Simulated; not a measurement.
# Re2B3: a trial structure relaxed

Aim: relax Re2B3 from this start, A-type sesquioxide type (P-3m1, No. 164), and see where it ends.

Computed with an electronic-structure code (DFT PBE, scalar-relativistic, plane waves, PAW, unless a step's input says otherwise).

**1. Starting point**

The structure is trigonal, space group P-3m1 (No. 164). Conventional cell: a = 3.269 Å, b = 3.269 Å, c = 5.086 Å, α = 90.00°, β = 90.00°, γ = 120.00°. Re (site symmetry 3m) has 7 B at 1.97 to 2.26 Å as nearest neighbours. B (site symmetry -3m) is surrounded by 6 Re at 2.26 Å. B (site symmetry 3m) has 4 Re at 1.97 to 2.03 Å as nearest neighbours.

As a file:

```
CELL_PARAMETERS angstrom
3.26902 0.00000 0.00000
-1.63451 2.83106 0.00000
0.00000 0.00000 5.08607
ATOMIC_POSITIONS crystal
Re 0.33333 0.66667 0.24500
Re 0.66667 0.33333 0.75500
B 0.00000 0.00000 0.00000
B 0.33333 0.66667 0.64500
B 0.66667 0.33333 0.35500
```

**2. A first look at the start**

input.yaml

```yaml
crystal:
  lattice:
    - [3.2690232555, 0.0, 0.0]
    - [-1.6345116278, 2.8310571848, 0.0]
    - [0.0, 0.0, 5.0860691767]
  atoms:
    - { symbol: Re, position: [0.3333333333, 0.6666666667, 0.245] }
    - { symbol: Re, position: [0.6666666667, 0.3333333333, 0.755] }
    - { symbol: B, position: [0.0, 0.0, 0.0] }
    - { symbol: B, position: [0.3333333333, 0.6666666667, 0.645] }
    - { symbol: B, position: [0.6666666667, 0.3333333333, 0.355] }
basis:
  ecutwfc: 420
kpoints:
  mp_grid: { grid: [6, 6, 4] }
hamiltonian:
  xc: pbe
scf:
  occupations: { method: gaussian, width: 0.1 }
  lower_state_search: "off"
output:
  forces: true
  stress: true
  eigenvalues: true
```

Run with:

```sh
dft run input.yaml --threads 1 --pin off --max-ram 2560MiB --backend cpu --events-out ev --progress --plain --runs-dir out
```

The log of the run, shortened:

```text
[...]
SCF converged after 6 iterations
Free energy (F): -22198.084309 eV
[...]
E sigma→0 (E₀):  -22198.073366 eV
Entropy (-TS):   -0.021887 eV (-4.377 meV/atom)
Fermi energy:    19.941027 eV
[...]
--- Forces (eV/Å), atoms counted from 1 ---
  atom   1  Re    -0.00000000    -0.00000000    -4.77150210
  atom   2  Re     0.00000000     0.00000000     4.77150210
  atom   3  B     -0.00000000    -0.00000000     0.00000000
  atom   4  B     -0.00000000    -0.00000000    -0.36016319
  atom   5  B      0.00000000     0.00000000     0.36016319
[...]
--- Stress (GPa, compression-positive) ---
       68.953672      -0.000000       0.000000
       -0.000000      68.953672      -0.000000
        0.000000      -0.000000      47.021264
  P = ⅓ Tr σ = 61.6429 GPa (616.429 kbar)
--- Band table (eV; the first three rows and the last of 24) ---
  k-point 0: bands = ["-59.8425", "-59.8231", "-22.1904", "-21.8866", "-21.8866", "-21.8339", "-21.8257", "-21.8257", "6.4808", "10.0898", "12.4719", "14.1936", "14.1936", "14.5505", "14.5505", "16.1208", "17.9315", "17.9315", "19.3207", "19.3207", "20.2255", "23.6774", "24.0167", [...]
[...]
```

Run time: 0.86 s. Hardware: 1 thread of Intel Xeon 6975P-C (Granite Rapids), shared host; peak memory 0.34 GiB.

Read-out: pressure 61.6 GPa, largest force 4.77 eV/Å, gap on this mesh none (metal). Stress or forces are large, so a loose relaxation on a coarse mesh comes first.

**3. A loose first relaxation**

input.yaml: that of step 2 with these lines changed.

```diff
@@ -24 +24,6 @@
   eigenvalues: true
+relax:
+  adjacent_minimum: "off"
+  f_tol: 0.04
+  max_steps: 70
+  cell: { stress_tol: 0.4 }
```

Run with:

```sh
dft run input.yaml --threads 1 --pin off --max-ram 2560MiB --backend cpu --events-out ev --progress --plain --runs-dir out
```

The log of the run:

```text
Warning: RAYON_NUM_THREADS=1 ignored (pool sized by the plan → 1); use --threads N
Engine: dft, x86_64-unknown-linux-gnu
Pseudopotentials: kind: paw
Pseudopotential: Re, paw, valence charge 15, recommended cutoff 420 eV (normal), Re.paw
Pseudopotential: B, paw, valence charge 3, recommended cutoff 420 eV (normal), B.paw
Functional definition: PBE
  parameter kappa = 0.804
  parameter beta = 0.06672455060314922
  exchange = pbe_x(kappa = kappa, mu = beta*pi^2/3)
  correlation = pbe_c(beta = beta)
Crystal: 5 atoms, lattice volume = 47.071 Å³
Basis set: ecut = 420 eV, 953 PW (Γ), exchange–correlation on 48×48×72 points (8 copies of the dense FFT grid, shifted against one another)
Bands: 25, of which v1, the nominal top of the filled ones, is band 20 counted from 1 (19 counted from 0)
Symmetry: 12 space group operations
Space group: P-3m1 (ITA 164), of the structure as read, at distance tolerance 3.6e-5 Å
k-points: 24 of 144
Non-local potential: Re, projectors of the file, l = 0: 3, l = 1: 2, l = 2: 2, l = 3: 1
Non-local potential: B, projectors of the file, l = 0: 2, l = 1: 2, l = 2: 1
PAW form: soft (Blöchl's): semilocal exchange-correlation on the pseudo side does not see the compensation charge
PAW one-centre angular grid: Re, 590 points (default); XC on 64 Gauss nodes
PAW one-centre angular grid: B, 110 points (default); XC on 64 Gauss nodes
Initial density: superposition of atomic densities (neutral atoms: chi_scale 0, normalization atom), corrected by the library's trained network
Initial wavefunctions: pseudopotential atomic-orbital guess
Functional: x = pbe(κ = 0.804, μ = 0.2195149727645171), c = pbe(β = 0.06672455060314922)
SCF iter   1: F=—  HF=-22198.092995 eV  |F-HF|=—  |Δ(HF+E_count)|=         —  Δρ=1.28e-2  dr2=4.44e-2  ethr=1.77e-3  ⟨swp⟩=5.8  Hψ=2636  notcnv=0
preconditioner: auto → Kerker (q_TF=auto, 2.644 Å⁻¹)  [metal: Δε(μ)=0.019 eV  Ē_g=7.913 eV  σ=0.100 eV  W_gap=0.11  n_scr=22 (ndim 8)  ℏωp=26.0 eV  f_vac=0.000  D(μ)=4.28/eV (n_scr^D=54)]
SCF iter   2: F=—  HF=-22198.086397 eV  |F-HF|=—  |Δ(HF+E_count)|=   6.60e-3  Δρ=7.04e-3  dr2=1.40e-2  ethr=1.14e-4  ⟨swp⟩=1.0  Hψ=792  notcnv=0
SCF iter   3: F=—  HF=-22198.084234 eV  |F-HF|=—  |Δ(HF+E_count)|=   2.16e-3  Δρ=7.37e-4  dr2=1.74e-4  ethr=3.60e-5  ⟨swp⟩=2.2  Hψ=831  notcnv=0
SCF iter   4: F=—  HF=-22198.084283 eV  |F-HF|=—  |Δ(HF+E_count)|=   4.87e-5  Δρ=1.31e-4  dr2=8.81e-6  ethr=4.47e-7  ⟨swp⟩=2.3  Hψ=919  notcnv=0
SCF iter   5: F=—  HF=-22198.084309 eV  |F-HF|=—  |Δ(HF+E_count)|=   2.61e-5  Δρ=3.97e-5  dr2=1.09e-6  ethr=2.26e-8  ⟨swp⟩=2.2  Hψ=862  notcnv=0
SCF iter   6: F=-22198.084309 eV  HF=-22198.084309 eV  |F-HF|=2.50e-8  |Δ(HF+E_count)|=   2.89e-7  Δρ=8.06e-6  dr2=5.47e-8  ethr=2.56e-10  ⟨swp⟩=6.0  Hψ=2687  notcnv=0
SCF 1 converged in 6 iterations: F = -22198.084309 eV  dr2 = 5.47e-8
relax step   1: F+E_penalty+E_count = -22198.08430904 eV  Δ(F+E_penalty+E_count) = +0.000e0 eV  max|allowed force component| = 4.772e0 eV/Å  Δτ_max = 0.0000 Å  P = +61.643 GPa  Ω = 47.071 Å³  (6 SCF iters, dr2 threshold 1.00e-7 eV, accepted)
Crystal: 5 atoms, lattice volume = 52.541 Å³
Basis set: ecut = 420 eV, 1037 PW (Γ), exchange–correlation on 48×48×72 points (8 copies of the dense FFT grid, shifted against one another)
Initial density: handed on by an earlier stage of this run
Initial wavefunctions: those handed on with the density
iter 1 solved again at ethr=2.29e-3 eV; its pass at ethr=3.10e-3 eV (dr2=8.93e-1 eV) is discarded
SCF iter   1: F=—  HF=-22200.163694 eV  |F-HF|=—  |Δ(HF+E_count)|=         —  Δρ=3.09e-2  dr2=9.01e-1  ethr=2.29e-3  ⟨swp⟩=1.0  Hψ=3315  notcnv=0
preconditioner: auto → Kerker (q_TF=auto, 2.596 Å⁻¹)  [metal: Δε(μ)=0.040 eV  Ē_g=7.091 eV  σ=0.100 eV  W_gap=0.22  n_scr=22 (ndim 8)  ℏωp=24.6 eV  f_vac=0.001  D(μ)=3.81/eV (n_scr^D=34)]
SCF iter   2: F=—  HF=-22200.030554 eV  |F-HF|=—  |Δ(HF+E_count)|=   1.33e-1  Δρ=1.67e-2  dr2=2.75e-1  ethr=2.29e-3  ⟨swp⟩=1.9  Hψ=669  notcnv=0
SCF iter   3: F=—  HF=-22199.972338 eV  |F-HF|=—  |Δ(HF+E_count)|=   5.82e-2  Δρ=2.06e-3  dr2=3.43e-3  ethr=7.04e-4  ⟨swp⟩=2.0  Hψ=959  notcnv=0
SCF iter   4: F=—  HF=-22199.972142 eV  |F-HF|=—  |Δ(HF+E_count)|=   1.96e-4  Δρ=5.02e-4  dr2=1.39e-4  ethr=8.80e-6  ⟨swp⟩=2.1  Hψ=938  notcnv=0
SCF iter   5: F=—  HF=-22199.972213 eV  |F-HF|=—  |Δ(HF+E_count)|=   7.09e-5  Δρ=1.25e-4  dr2=1.35e-5  ethr=3.57e-7  ⟨swp⟩=2.0  Hψ=811  notcnv=0
SCF iter   6: F=—  HF=-22199.972220 eV  |F-HF|=—  |Δ(HF+E_count)|=   7.39e-6  Δρ=3.14e-5  dr2=1.32e-6  ethr=3.47e-8  ⟨swp⟩=2.0  Hψ=836  notcnv=0
SCF iter   7: F=-22199.972220 eV  HF=-22199.972220 eV  |F-HF|=1.40e-8  |Δ(HF+E_count)|=   7.44e-8  Δρ=8.19e-6  dr2=3.78e-8  ethr=1.28e-9  ⟨swp⟩=5.8  Hψ=2385  notcnv=0
SCF 2 converged in 7 iterations: F = -22199.972220 eV  dr2 = 3.78e-8
relax step   2: F+E_penalty+E_count = -22199.97222027 eV  Δ(F+E_penalty+E_count) = -1.888e0 eV  max|allowed force component| = 2.707e0 eV/Å  Δτ_max = 0.0764 Å  P = +13.591 GPa  Ω = 52.541 Å³  energy of the carried Pulay correction = -8.332e-3 eV  (7 SCF iters, dr2 threshold 5.00e-7 eV, accepted)
Crystal: 5 atoms, lattice volume = 53.184 Å³
Basis set: ecut = 420 eV, 1043 PW (Γ), exchange–correlation on 48×48×72 points (8 copies of the dense FFT grid, shifted against one another)
iter 1 solved again at ethr=3.06e-3 eV; its pass at ethr=3.10e-3 eV (dr2=1.19e0 eV) is discarded
SCF iter   1: F=—  HF=-22200.848858 eV  |F-HF|=—  |Δ(HF+E_count)|=         —  Δρ=3.25e-2  dr2=1.21e0  ethr=3.06e-3  ⟨swp⟩=1.0  Hψ=3589  notcnv=0
preconditioner: auto → Kerker (q_TF=auto, 2.591 Å⁻¹)  [metal: Δε(μ)=0.052 eV  Ē_g=7.129 eV  σ=0.100 eV  W_gap=0.28  n_scr=22 (ndim 8)  ℏωp=24.4 eV  f_vac=0.001  D(μ)=4.60/eV (n_scr^D=54)]
SCF iter   2: F=—  HF=-22200.681431 eV  |F-HF|=—  |Δ(HF+E_count)|=   1.67e-1  Δρ=1.76e-2  dr2=3.87e-1  ethr=3.06e-3  ⟨swp⟩=1.8  Hψ=632  notcnv=0
SCF iter   3: F=—  HF=-22200.603527 eV  |F-HF|=—  |Δ(HF+E_count)|=   7.79e-2  Δρ=2.12e-3  dr2=3.56e-3  ethr=9.93e-4  ⟨swp⟩=2.0  Hψ=948  notcnv=0  defer=1
SCF iter   4: F=—  HF=-22200.602459 eV  |F-HF|=—  |Δ(HF+E_count)|=   1.07e-3  Δρ=4.14e-4  dr2=2.10e-4  ethr=9.14e-6  ⟨swp⟩=2.0  Hψ=976  notcnv=0  defer=1
SCF iter   5: F=—  HF=-22200.602408 eV  |F-HF|=—  |Δ(HF+E_count)|=   5.12e-5  Δρ=1.47e-4  dr2=1.91e-5  ethr=5.38e-7  ⟨swp⟩=2.0  Hψ=838  notcnv=0  defer=1
SCF iter   6: F=—  HF=-22200.602408 eV  |F-HF|=—  |Δ(HF+E_count)|=   4.55e-7  Δρ=4.38e-5  dr2=1.23e-6  ethr=4.90e-8  ⟨swp⟩=2.0  Hψ=826  notcnv=0  defer=1
SCF iter   7: F=-22200.602409 eV  HF=-22200.602409 eV  |F-HF|=4.76e-8  |Δ(HF+E_count)|=   1.07e-6  Δρ=7.49e-6  dr2=2.17e-8  ethr=1.28e-9  ⟨swp⟩=5.9  Hψ=2449  notcnv=0
SCF 3 converged in 7 iterations: F = -22200.602409 eV  dr2 = 2.17e-8
relax step   3: F+E_penalty+E_count = -22200.60240932 eV  Δ(F+E_penalty+E_count) = -6.302e-1 eV  max|allowed force component| = 2.407e-1 eV/Å  Δτ_max = 0.1473 Å  P = +5.599 GPa  Ω = 53.184 Å³  energy of the carried Pulay correction = -9.252e-3 eV  (7 SCF iters, dr2 threshold 5.00e-7 eV, accepted)
[... from here on, the SCF cycles and remarks between the steps are left out ...]
relax step   4: F+E_penalty+E_count = -22200.71074622 eV  Δ(F+E_penalty+E_count) = -1.083e-1 eV  max|allowed force component| = 5.170e-1 eV/Å  Δτ_max = 0.0274 Å  P = +0.897 GPa  Ω = 53.877 Å³  energy of the carried Pulay correction = -1.023e-2 eV  (6 SCF iters, dr2 threshold 5.00e-7 eV, accepted)
relax step   5: F+E_penalty+E_count = -22200.92163940 eV  Δ(F+E_penalty+E_count) = -2.109e-1 eV  max|allowed force component| = 7.111e-1 eV/Å  Δτ_max = 0.0757 Å  P = -0.783 GPa  Ω = 53.930 Å³  energy of the carried Pulay correction = -1.031e-2 eV  (6 SCF iters, dr2 threshold 5.00e-7 eV, accepted)
relax step   6: F+E_penalty+E_count = -22201.12755283 eV  Δ(F+E_penalty+E_count) = -2.059e-1 eV  max|allowed force component| = 8.640e-1 eV/Å  Δτ_max = 0.0744 Å  P = -2.061 GPa  Ω = 53.992 Å³  energy of the carried Pulay correction = -1.039e-2 eV  (6 SCF iters, dr2 threshold 5.00e-7 eV, accepted)
relax step   7: F+E_penalty+E_count = -22201.18879845 eV  Δ(F+E_penalty+E_count) = -6.125e-2 eV  max|allowed force component| = 1.607e0 eV/Å  Δτ_max = 0.1530 Å  P = +0.200 GPa  Ω = 53.600 Å³  energy of the carried Pulay correction = -9.841e-3 eV  (6 SCF iters, dr2 threshold 5.00e-7 eV, accepted)
relax step   8: F+E_penalty+E_count = -22201.37829778 eV  Δ(F+E_penalty+E_count) = -1.895e-1 eV  max|allowed force component| = 1.788e-1 eV/Å  Δτ_max = 0.0952 Å  P = +3.101 GPa  Ω = 52.387 Å³  energy of the carried Pulay correction = -8.110e-3 eV  (6 SCF iters, dr2 threshold 5.00e-7 eV, accepted)
relax step   9: F+E_penalty+E_count = -22201.38629371 eV  Δ(F+E_penalty+E_count) = -7.996e-3 eV  max|allowed force component| = 4.578e-2 eV/Å  Δτ_max = 0.0252 Å  P = -1.035 GPa  Ω = 53.135 Å³  energy of the carried Pulay correction = -9.183e-3 eV  (6 SCF iters, dr2 threshold 5.00e-7 eV, accepted)
relax step  10: F+E_penalty+E_count = -22201.38749784 eV  Δ(F+E_penalty+E_count) = -1.204e-3 eV  max|allowed force component| = 3.878e-3 eV/Å  Δτ_max = 0.0053 Å  P = +0.062 GPa  Ω = 52.928 Å³  energy of the carried Pulay correction = -8.887e-3 eV  (6 SCF iters, dr2 threshold 5.00e-7 eV, accepted)
relax step  11: F+E_penalty+E_count = -22201.45792068 eV  Δ(F+E_penalty+E_count) = -7.042e-2 eV  max|allowed force component| = 1.135e-2 eV/Å  Δτ_max = 0.0000 Å  P = +1.588 GPa  Ω = 52.928 Å³  stress off target by 2.41e0 GPa  SCF on the basis re-selected at this cell (its energy is not comparable with the rows above)  (6 SCF iters)
relax step  12: F+E_penalty+E_count = -22201.46076799 eV  Δ(F+E_penalty+E_count) = -2.847e-3 eV  max|allowed force component| = 2.279e-3 eV/Å  Δτ_max = 0.0034 Å  P = +0.098 GPa  Ω = 53.218 Å³  energy of the carried Pulay correction = -3.622e-4 eV  (6 SCF iters, dr2 threshold 5.00e-7 eV, accepted)
iter 1 solved again at ethr=7.22e-8 eV; its pass at ethr=3.10e-3 eV (dr2=2.82e-5 eV) is discarded
SCF iter   1: F=—  HF=-22201.461108 eV  |F-HF|=—  |Δ(HF+E_count)|=         —  Δρ=3.01e-5  dr2=4.46e-8  ethr=7.22e-8  ⟨swp⟩=3.9  Hψ=4326  notcnv=0
preconditioner: auto → Kerker (q_TF=auto, 2.591 Å⁻¹)  [metal: Δε(μ)=0.045 eV  Ē_g=7.292 eV  σ=0.100 eV  W_gap=0.24  n_scr=20 (ndim 8)  ℏωp=24.4 eV  f_vac=0.000  D(μ)=1.23/eV (n_scr^D=8)]
SCF iter   2: F=—  HF=-22201.461119 eV  |F-HF|=—  |Δ(HF+E_count)|=   1.08e-5  Δρ=1.55e-5  dr2=1.08e-8  ethr=1.14e-10  ⟨swp⟩=2.2  Hψ=1063  notcnv=0
iter 3 did not close the SCF: its close was put off for the readings that it lacked (scf_convergence_deferred on its scf_iter line)
SCF iter   3: F=-22201.461119 eV  HF=-22201.461119 eV  |F-HF|=3.89e-10  |Δ(HF+E_count)|=   2.00e-7  Δρ=9.98e-7  dr2=8.76e-11  ethr=2.77e-11  ⟨swp⟩=2.0  Hψ=1059  notcnv=0
iter 4 did not close the SCF: its close was put off for the readings that it lacked (scf_convergence_deferred on its scf_iter line)
SCF iter   4: F=-22201.461119 eV  HF=-22201.461119 eV  |F-HF|=2.18e-11  |Δ(HF+E_count)|=  4.04e-10  Δρ=1.68e-7  dr2=6.15e-12  ethr=1.00e-12  ⟨swp⟩=1.2  Hψ=604  notcnv=0
iter 5 did not close the SCF: its close was put off for the readings that it lacked (scf_convergence_deferred on its scf_iter line)
SCF iter   5: F=-22201.461119 eV  HF=-22201.461119 eV  |F-HF|=3.64e-12  |Δ(HF+E_count)|=  7.28e-12  Δρ=2.15e-8  dr2=2.95e-13  ethr=1.00e-12  ⟨swp⟩=1.0  Hψ=600  notcnv=0
iter 6 did not close the SCF: its close was put off for the readings that it lacked (scf_convergence_deferred on its scf_iter line)
SCF iter   6: F=-22201.461119 eV  HF=-22201.461119 eV  |F-HF|=0.00e0  |Δ(HF+E_count)|=  3.64e-12  Δρ=5.67e-9  dr2=1.22e-14  ethr=1.00e-12  ⟨swp⟩=1.0  Hψ=600  notcnv=0
SCF iter   7: F=-22201.461119 eV  HF=-22201.461119 eV  |F-HF|=3.64e-12  |Δ(HF+E_count)|=    0.00e0  Δρ=2.32e-9  dr2=6.10e-15  ethr=1.00e-12  ⟨swp⟩=1.7  Hψ=1356  notcnv=0
SCF 13 converged in 7 iterations: F = -22201.461119 eV  dr2 = 6.10e-15
relax step  13: F+E_penalty+E_count = -22201.46111875 eV  Δ(F+E_penalty+E_count) = -3.508e-4 eV  max|allowed force component| = 2.263e-3 eV/Å  Δτ_max = 0.0000 Å  P = +0.094 GPa  Ω = 53.218 Å³  stress off target by 1.57e-1 GPa  SCF on the basis re-selected at this cell (its energy is not comparable with the rows above)  (7 SCF iters)
basis re-selected at this cell: Δ(F+E_penalty+E_count) = -3.508e-4 eV, ΔP = -0.004 GPa vs the last step (what re-selecting the basis moved, of the pressure what is left beyond the Pulay correction that the steps carried, after the strain that the cell walked since its last selection, with what the two solves' SCF thresholds leave and, on support functions, any second-order correction that the steps lacked; it is no measure of the basis error at this ecutwfc). This SCF's stress stands 1.57e-1 GPa from its target on what of the cell is left free (relax.cell.stress_tol is 4.00e-1 GPa) and its largest allowed force component is 2.26e-3 eV/Å (relax.f_tol is 4.00e-2 eV/Å): within both
SCF converged after 7 iterations
Free energy (F): -22201.461119 eV
Harris-Foulkes:  -22201.461119 eV  (|F-HF|=3.64e-12)
Internal energy: -22201.454955 eV  (E = F + TS)
E sigma→0 (E₀):  -22201.458037 eV
Entropy (-TS):   -0.006164 eV (-1.233 meV/atom)
Fermi energy:    17.800303 eV
--- Per-component energies (eV) ---
  E_band       = -255.374903
  E_kinetic    = 1225.806322
  E_local      = -2249.397960  (includes V_loc(G=0)·N_el)
  E_nonlocal   = 134.162441
  E_hartree    = 824.983916
  E_xc         = -903.127506
  E_vxc        = -721.196492  (∫ρ·V_xc dr)
  E_paw        = -17554.018272  (= ΣΔE_a)
  E_vpaw       = -294.716894  (= ΣTr[D̂ρ^β])
  E_aug_tail   = -0.000150  (compensation charges beyond the density's cutoff)
  E_ewald      = -3679.863746
  E_smearing   = -0.006164  (= −TS)
  E_closure    = -0.000000  (closes the sum)
  Σ components = -22201.461119   (vs F -22201.461119, Δ=0.00e0)
--- Forces (eV/Å), atoms counted from 1 ---
  atom   1  Re     0.00000000     0.00000000     0.00162274
  atom   2  Re    -0.00000000    -0.00000000    -0.00162274
  atom   3  B     -0.00000000    -0.00000000     0.00000000
  atom   4  B     -0.00000000    -0.00000000    -0.00226308
  atom   5  B      0.00000000     0.00000000     0.00226308
  max |Σ_I F_I| component: 8.33e-17 eV/Å
--- Stress (GPa, compression-positive) ---
        0.157082      -0.000000       0.000000
       -0.000000       0.157082      -0.000000
        0.000000      -0.000000      -0.031955
  P = ⅓ Tr σ = 0.0941 GPa (0.941 kbar)
--- Band table (eV; the first three rows and the last of 24) ---
  k-point 0: bands = ["-62.5586", "-62.5228", "-24.8989", "-24.5596", "-24.5080", "-24.5080", "-24.3496", "-24.3496", "4.4565", "8.2003", "11.4378", "11.4378", "12.3017", "13.0301", "13.0301", "14.5866", "14.5866", "16.3333", "17.5624", "17.5624", "18.1536", "19.7046", "20.0917", "21.9788", "21.9788"]
  k-point 1: bands = ["-62.5556", "-62.5259", "-24.8571", "-24.6027", "-24.4925", "-24.4925", "-24.3650", "-24.3650", "4.9743", "8.1428", "11.0903", "11.0903", "11.6416", "12.6319", "12.6319", "14.6868", "15.5512", "15.5512", "17.4306", "18.3537", "18.3537", "19.2810", "20.5710", "20.5710", "23.1560"]
  k-point 2: bands = ["-62.5516", "-62.5299", "-24.7905", "-24.6705", "-24.4717", "-24.4717", "-24.3856", "-24.3856", "5.8285", "7.5643", "10.8420", "10.8420", "11.4762", "12.2802", "12.2802", "13.2987", "16.9335", "17.3273", "17.3273", "17.8374", "17.8374", "19.2191", "20.1040", "20.1040", "24.6064"]
  k-point 23: bands = ["-62.5399", "-62.5399", "-24.8026", "-24.8026", "-24.5253", "-24.3899", "-24.3778", "-24.3778", "8.9698", "9.5571", "9.5571", "10.3301", "10.3301", "12.1227", "13.3138", "13.3138", "14.9012", "14.9328", "17.4447", "17.4447", "18.5769", "19.6481", "19.6481", "19.6521", "23.6281"]
--- Relaxed structure (11 steps of the walk, 11 accepted, 2 SCFs on fresh bases) ---
  F+E_penalty+E_count = -22201.46111875 eV   max|allowed force component| = 2.263e-3 eV/Å   (the final SCF, on the basis selected at the relaxed cell)
  cell:  # Å, volume = 53.2185 Å³
    - [3.774228672103997, 3.332883359333473e-11, 2.863512731161705e-19]
    - [-1.887114336080862, 3.2685779097170053, -2.8635127311910725e-19]
    - [4.455160670602409e-19, -2.572188212455506e-19, 4.313952539312995]
  atoms:
    - { symbol: Re, position: [0.3333333333333333, 0.6666666666666666, 0.22507061863032185] }
    - { symbol: Re, position: [0.6666666666666666, 0.3333333333333333, 0.7749293813696781] }
    - { symbol: B, position: [-2.9856215424749947e-34, 2.922397363527526e-34, 1.0914352381513458e-18] }
    - { symbol: B, position: [0.3333333333333333, 0.6666666666666666, 0.720919680172307] }
    - { symbol: B, position: [0.6666666666666666, 0.3333333333333333, 0.2790803198276928] }
```

Wall time 12 s (1 thread of Intel Xeon 6975P-C (Granite Rapids), shared host); peak memory 0.37 GiB.

Step by step:

```csv
step,E - E(step 1) (eV/cell),largest force component (eV/Å),pressure (GPa),volume (Å³)
1,0.0000,4.7715,61.64,47.07
2,-1.8879,2.7068,13.59,52.54
3,-2.5181,0.2407,5.60,53.18
4,-2.6264,0.5170,0.90,53.88
5,-2.8373,0.7111,-0.78,53.93
6,-3.0432,0.8640,-2.06,53.99
7,-3.1045,1.6068,0.20,53.60
8,-3.2940,0.1788,3.10,52.39
9,-3.3020,0.0458,-1.03,53.14
10,-3.3032,0.0039,0.06,52.93
11,-3.3736,0.0114,1.59,52.93
12,-3.3765,0.0023,0.10,53.22
13,-3.3768,0.0023,0.09,53.22
```

Step 1 is the start. Steps 11, 13 each repeat the geometry before them on a plane-wave basis chosen anew, so the energy can jump there without any move.

|  | before | after | change |
| --- | --- | --- | --- |
| a (Å) | 3.269 | 3.774 | +15.5 % |
| b (Å) | 3.269 | 3.774 | +15.5 % |
| c (Å) | 5.086 | 4.314 | -15.2 % |
| volume (Å³/atom) | 9.41 | 10.64 | +13.1 % |
| shortest distance (Å) | 1.969 | 2.139 | +8.7 % |
| space group (0.01 Å) | P-3m1 | P-3m1 | same |

The run keeps the 12 symmetry operations of the start, so it could not have lowered the symmetry.

(Part 1 of 2 ends here.)
